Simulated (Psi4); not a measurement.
**AlBH2OF2 (SMILES O[B](F)[AlH][F]) at PBE/6-31G(d) (spherical functions)**

What is the energy change on altering one bond length of AlBH2OF2 at PBE/6-31G* (spherical functions)? 

The calculation is run with Psi4 1.11.

**1. The system as given**

AlBH2OF2 has 7 atoms, charge 0, and is taken as a singlet. SMILES: `O[B](F)[AlH][F]`. The coordinates come from a PBE0-D4/def2-TZVP relaxation. This is one conformer, not always the lowest.

Bond lengths: O1–B2 1.351 Å, B2–F3 1.331 Å, B2–Al4 2.153 Å, Al4–F5 1.661 Å, O1–H6 0.961 Å, Al4–H7 1.580 Å. Angles: O1–B2–F3 115.5°, O1–B2–Al4 122.4°, F3–B2–Al4 122.1°, B2–Al4–F5 111.0°, B2–O1–H6 113.4°, B2–Al4–H7 132.2°, F5–Al4–H7 116.8°.

**2. Energy and gradient at PBE/6-31G(d) (spherical functions)**

Input file albf2h2o.json:

```json
{
 "schema_name": "qcschema_input",
 "schema_version": 1,
 "molecule": {
  "schema_name": "qcschema_molecule",
  "schema_version": 2,
  "symbols": ["O", "B", "F", "Al", "F", "H", "H"],
  "geometry": [0.87362039, -0.3146394, 3.34292551, 0.96716183, -1.27669897, 0.98095683, 2.21249135, -3.44837223, 0.74549696, -0.7776223, 0.5699414, -2.19605073, -2.1782873, 3.23728982, -1.31865089, -0.03760555, 1.25156561, 3.44875018, -0.94410717, -0.14777658, -5.08959937],
  "molecular_charge": 0,
  "molecular_multiplicity": 1,
  "fix_symmetry": "c1"
 },
 "driver": "gradient",
 "model": {
  "method": "pbe",
  "basis": "6-31G*"
 },
 "keywords": {
  "puream": true,
  "e_convergence": 1e-09,
  "d_convergence": 1e-08,
  "scf_type": "pk",
  "dft_radial_points": 99,
  "dft_spherical_points": 590
 }
}
```

The run is started by

```console
psi4 --qcschema albf2h2o.json -n 1 --memory 2200MB
```

stdout:

```text
Psi4 1.11 release

gradient() will perform analytic gradient computation.

   => Loading Basis Set <=

    Name: 6-31G*
    Role: ORBITAL
    Keyword: BASIS

         ---------------------------------------------------------
                                   SCF
                              RKS Reference
                        1 Threads,   2098 MiB Core
         ---------------------------------------------------------

  ==> Geometry <==

    Molecular point group: c1
    Full point group: C1

    Geometry (in Bohr), charge = 0, multiplicity = 1:

       Center              X                  Y                   Z               Mass
    ------------   -----------------  -----------------  -----------------  -----------------
         O            0.838510732872    -0.244339066886     3.422991544436    15.994914619570
         B            0.932052172872    -1.206398636886     1.061022864436    11.009305360000
         F            2.177381692872    -3.378071896886     0.825562994436    18.998403162730
         AL          -0.812731957128     0.640241733114    -2.115984695564    26.981538530000
         F           -2.213396957128     3.307590153114    -1.238584855564    18.998403162730
         H           -0.072715207128     1.321865943114     3.528816214436     1.007825032230
         H           -0.979216827128    -0.077476246886    -5.009533335564     1.007825032230

  Running in c1 symmetry.

  Rotational constants: A =      0.24644  B =      0.07223  C =      0.05586 [cm^-1]
  Rotational constants: A =   7388.22735  B =   2165.32515  C =   1674.55284 [MHz]
  Nuclear repulsion =  190.104529944184577

  Charge       = 0
  Multiplicity = 1
  Electrons    = 46
  Nalpha       = 23
  Nbeta        = 23

  ==> Algorithm <==

  SCF Algorithm Type is PK.
  DIIS enabled.
  MOM disabled.
  Fractional occupation disabled.
  Guess Type is SAD.
  Energy threshold   = 1.00e-09
  Density threshold  = 1.00e-08
  Integral threshold = 1.00e-12

  ==> Primary Basis <==

  Basis Set: 6-31G*
    Blend: 6-31G*
    Number of shells: 36
    Number of basis functions: 78
    Number of Cartesian functions: 83
    Spherical Harmonics?: true
    Max angular momentum: 2

  ==> DFT Potential <==

   => LibXC <=

    Version 7.1.2

   => Composite Functional: PBE <=

    PBE GGA Exchange-Correlation Functional

    Deriv               =              1
    GGA                 =           TRUE
    Meta                =          FALSE

    Exchange Hybrid     =          FALSE
    MP2 Hybrid          =          FALSE

   => Exchange Functionals <=

    1.0000     XC_GGA_X_PBE

   => Correlation Functionals <=

    1.0000     XC_GGA_C_PBE

   => LibXC Density Thresholds  <==

    XC_GGA_C_PBE:  1.00E-12
    XC_GGA_X_PBE:  1.00E-15

   => Molecular Quadrature <=

    Radial Scheme          =       TREUTLER
    Pruning Scheme         =           NONE
    Nuclear Scheme         =       TREUTLER

    Blocking Scheme        =         OCTREE
    BS radius alpha        =              1
    Pruning alpha          =              1
    Radial Points          =             99
    Spherical Points       =            590
    Total Points           =         391528
    Total Blocks           =           2883
    Max Points             =            256
    Max Functions          =             75
    Weights Tolerance      =       1.00E-15

  ==> Integral Setup <==

  Using in-core PK algorithm.
   Calculation information:
      Number of atoms:                   7
      Number of AO shells:              36
      Number of primitives:             95
      Number of atomic orbitals:        83
      Number of basis functions:        78

      Integral cutoff                 1.00e-12
      Number of threads:                 1

  Performing in-core PK
  Using 9495642 doubles for integral storage.
  We computed 186134 shell quartets total.
  Whereas there are 222111 unique shell quartets.

  ==> DiskJK: Disk-Based J/K Matrices <==

    J tasked:                  Yes
    K tasked:                   No
    wK tasked:                  No
    Memory [MiB]:              899
    Schwarz Cutoff:          1E-12

  Cached 100.0% of DFT collocation blocks in 0.658 [GiB].

  Minimum eigenvalue in the overlap matrix is 1.8252280418E-02.
  Reciprocal condition number of the overlap matrix is 4.2686400682E-03.
    Using symmetric orthogonalization.

  ==> Pre-Iterations <==

  SCF Guess: Superposition of Atomic Densities via on-the-fly atomic UHF (no occupation information).

   -------------------------
    Irrep   Nso     Nmo
   -------------------------
     A         78      78
   -------------------------
    Total      78      78
   -------------------------

  ==> Iterations <==

                        Total Energy        Delta E     RMS |[F,P]|

   @RKS iter SAD:  -542.37774524810231   -5.42378e+02   0.00000e+00
   @RKS iter   1:  -542.83294119951029   -4.55196e-01   1.01777e-02 DIIS/ADIIS
   @RKS iter   2:  -541.78623974886239    1.04670e+00   2.28142e-02 DIIS/ADIIS
   @RKS iter   3:  -543.04369886741324   -1.25746e+00   2.94513e-03 DIIS/ADIIS
   @RKS iter   4:  -543.06448690922798   -2.07880e-02   1.70875e-03 DIIS/ADIIS
   @RKS iter   5:  -543.07017543011114   -5.68852e-03   5.05798e-04 DIIS/ADIIS
   @RKS iter   6:  -543.07077096336604   -5.95533e-04   1.35561e-04 DIIS/ADIIS
   @RKS iter   7:  -543.07083134442041   -6.03811e-05   4.62851e-05 DIIS
   @RKS iter   8:  -543.07083522619359   -3.88177e-06   1.51827e-05 DIIS
   @RKS iter   9:  -543.07083584495763   -6.18764e-07   2.00244e-06 DIIS
   @RKS iter  10:  -543.07083586189742   -1.69398e-08   2.67908e-07 DIIS
   @RKS iter  11:  -543.07083586215583   -2.58410e-10   3.06093e-08 DIIS
   @RKS iter  12:  -543.07083586215958   -3.75167e-12   8.61816e-09 DIIS
  Energy and wave function converged.

  ==> Post-Iterations <==

   Electrons on quadrature grid:
      Ntotal   =   45.9999966035 ; deviation = -3.397e-06

    Orbital Energies [Eh]
    ---------------------

    Doubly Occupied:

       1A    -55.390735     2A    -24.267099     3A    -24.230258
       4A    -18.799373     5A     -6.566732     6A     -3.941870
       7A     -2.550153     8A     -2.543410     9A     -2.539879
      10A     -1.096100    11A     -1.030652    12A     -0.955502
      13A     -0.529764    14A     -0.451423    15A     -0.409377
      16A     -0.390232    17A     -0.377194    18A     -0.351183
      19A     -0.335681    20A     -0.333701    21A     -0.309847
      22A     -0.309431    23A     -0.230596

    Virtual:

      24A     -0.093963    25A     -0.014313    26A      0.014013
      27A      0.018028    28A      0.041299    29A      0.096670
      30A      0.136073    31A      0.159097    32A      0.163150
      33A      0.218701    34A      0.303177    35A      0.328954
      36A      0.371633    37A      0.453312    38A      0.464191
      39A      0.490370    40A      0.510366    41A      0.558059
      42A      0.614470    43A      0.654912    44A      0.712351
      45A      0.765101    46A      0.883188    47A      0.915261
      48A      1.048775    49A      1.067272    50A      1.136840
      51A      1.188986    52A      1.195850    53A      1.227242
      54A      1.274134    55A      1.286927    56A      1.287370
      57A      1.321259    58A      1.467631    59A      1.482082
      60A      1.583583    61A      1.636277    62A      1.671459
      63A      1.706404    64A      1.775340    65A      1.793567
      66A      1.800918    67A      1.884483    68A      1.889622
      69A      1.926572    70A      1.930093    71A      2.158389
      72A      2.165122    73A      2.305618    74A      2.321012
      75A      2.480266    76A      2.595783    77A      2.742381
      78A      3.080968

    Final Occupation by Irrep:
              A
    DOCC [    23 ]
    NA   [    23 ]
    NB   [    23 ]

  @RKS Final Energy:  -543.07083586215958

   => Energetics <=

    Nuclear Repulsion Energy =            190.1045299441845771
    One-Electron Energy =               -1132.9744517226272364
    Two-Electron Energy =                 452.4546748923154951
    DFT Exchange-Correlation Energy =     -52.6555889760324192
    Empirical Dispersion Energy =           0.0000000000000000
    VV10 Nonlocal Energy =                  0.0000000000000000
    Total Energy =                       -543.0708358621595835

Computation Completed

Properties will be evaluated at   0.000000,   0.000000,   0.000000 [a0]

Properties computed using the SCF density matrix

 Multipole Moments:

 ------------------------------------------------------------------------------------
     Multipole            Electronic (a.u.)      Nuclear  (a.u.)        Total (a.u.)
 ------------------------------------------------------------------------------------

 L = 1.  Multiply by 2.5417464519 to convert [e a0] to [Debye]
 Dipole X            :          0.4487366           -0.5732381           -0.1245015
 Dipole Y            :         -0.7182584            0.9464908            0.2282324
 Dipole Z            :          0.0811639           -0.0166682            0.0644957
 Magnitude           :                                                    0.2678625

 ------------------------------------------------------------------------------------

	total time  =         10 seconds =       0.17 minutes

         ------------------------------------------------------------
                                   SCF GRAD
         ------------------------------------------------------------

  ==> Geometry <==

    Molecular point group: c1
    Full point group: C1

    Geometry (in Bohr), charge = 0, multiplicity = 1:

       Center              X                  Y                   Z               Mass
    ------------   -----------------  -----------------  -----------------  -----------------
         O            0.838510732872    -0.244339066886     3.422991544436    15.994914619570
         B            0.932052172872    -1.206398636886     1.061022864436    11.009305360000
         F            2.177381692872    -3.378071896886     0.825562994436    18.998403162730
         AL          -0.812731957128     0.640241733114    -2.115984695564    26.981538530000
         F           -2.213396957128     3.307590153114    -1.238584855564    18.998403162730
         H           -0.072715207128     1.321865943114     3.528816214436     1.007825032230
         H           -0.979216827128    -0.077476246886    -5.009533335564     1.007825032230

  Nuclear repulsion =  190.104529944184577

  ==> Basis Set <==

  Basis Set: 6-31G*
    Blend: 6-31G*
    Number of shells: 36
    Number of basis functions: 78
    Number of Cartesian functions: 83
    Spherical Harmonics?: true
    Max angular momentum: 2

  ==> DirectJKGrad: Integral-Direct SCF Gradients <==

    Gradient:                    1
    J tasked:                  Yes
    K tasked:                   No
    wK tasked:                  No
    Integrals threads:           1
    Schwarz Cutoff:          1E-12

  ==> DFT Potential <==

   => LibXC <=

    Version 7.1.2

   => Composite Functional: PBE <=

    PBE GGA Exchange-Correlation Functional

    Deriv               =              1
    GGA                 =           TRUE
    Meta                =          FALSE

    Exchange Hybrid     =          FALSE
    MP2 Hybrid          =          FALSE

   => Exchange Functionals <=

    1.0000     XC_GGA_X_PBE

   => Correlation Functionals <=

    1.0000     XC_GGA_C_PBE

   => LibXC Density Thresholds  <==

    XC_GGA_C_PBE:  1.00E-12
    XC_GGA_X_PBE:  1.00E-15

   => Molecular Quadrature <=

    Radial Scheme          =       TREUTLER
    Pruning Scheme         =           NONE
    Nuclear Scheme         =       TREUTLER

    Blocking Scheme        =         OCTREE
    BS radius alpha        =              1
    Pruning alpha          =              1
    Radial Points          =             99
    Spherical Points       =            590
    Total Points           =         391528
    Total Blocks           =           2883
    Max Points             =            256
    Max Functions          =             75
    Weights Tolerance      =       1.00E-15

  -Total Gradient:
     Atom            X                  Y                   Z
    ------   -----------------  -----------------  -----------------
       1       -0.007617916257     0.008250518014    -0.013326832061
       2        0.004796594151    -0.004662515527     0.009811488177
       3       -0.006002299358     0.010704967011     0.001858512182
       4       -0.005918487908     0.009063799981    -0.002542649188
       5        0.006174031486    -0.011466494571    -0.003129242557
       6        0.008025064635    -0.013196366506     0.000880326277
       7        0.000485669414     0.001398407168     0.006399558764

	total time  =          3 seconds =       0.05 minutes

    Psi4 run time: 0:00:13.08
```

The result, in JSON:

```text
{
 "driver": "gradient",
 "model": {
  "method": "pbe",
  "basis": "6-31G*"
 },
 "success": true,
 "return_result": [-0.0076179162572563575, 0.008250518014201694, -0.01332683206115981, 0.004796594150999645, -0.004662515527052685, 0.0098114881766799, -0.006002299357816265, 0.010704967010758848, 0.001858512182097767, -0.005918487907966185, 0.009063799980641565, -0.0025426491878047484, 0.0061740314856665035, -0.01146649457088092, -0.0031292425570587645, 0.008025064634855333, -0.013196366506107449, 0.0008803262773224609, 0.0004856694140787021, 0.0013984071681206606, 0.006399558763616864],
 "properties": {
  "calcinfo_nbasis": 78,
  "calcinfo_nmo": 78,
  "calcinfo_nalpha": 23,
  "calcinfo_nbeta": 23,
  "calcinfo_natom": 7,
  "nuclear_repulsion_energy": 190.10452994418458,
  "return_energy": -543.0708358621596,
  "return_gradient": [-0.0076179162572563575, 0.008250518014201694, -0.01332683206115981, 0.004796594150999645, -0.004662515527052685, 0.0098114881766799, -0.006002299357816265, 0.010704967010758848, 0.001858512182097767, -0.005918487907966185, 0.009063799980641565, -0.0025426491878047484, 0.0061740314856665035, -0.01146649457088092, -0.0031292425570587645, 0.008025064634855333, -0.013196366506107449, 0.0008803262773224609, 0.0004856694140787021, 0.0013984071681206606, 0.006399558763616864],
  "scf_one_electron_energy": -1132.9744517226272,
  "scf_two_electron_energy": 452.4546748923155,
  "scf_xc_energy": -52.65558897603242,
  "scf_dipole_moment": [-0.12450147862548366, 0.2282324194795683, 0.06449565667283519],
  "scf_total_energy": -543.0708358621596,
  "scf_total_gradient": [-0.0076179162572563575, 0.008250518014201694, -0.01332683206115981, 0.004796594150999645, -0.004662515527052685, 0.0098114881766799, -0.006002299357816265, 0.010704967010758848, 0.001858512182097767, -0.005918487907966185, 0.009063799980641565, -0.0025426491878047484, 0.0061740314856665035, -0.01146649457088092, -0.0031292425570587645, 0.008025064634855333, -0.013196366506107449, 0.0008803262773224609, 0.0004856694140787021, 0.0013984071681206606, 0.006399558763616864],
  "scf_iterations": 12
 }
}
```

Wall time 14 s (1 thread of Intel Xeon 6975P-C (Granite Rapids), shared host); peak memory 0.97 GiB.

(Part 1 of 2 ends here.)
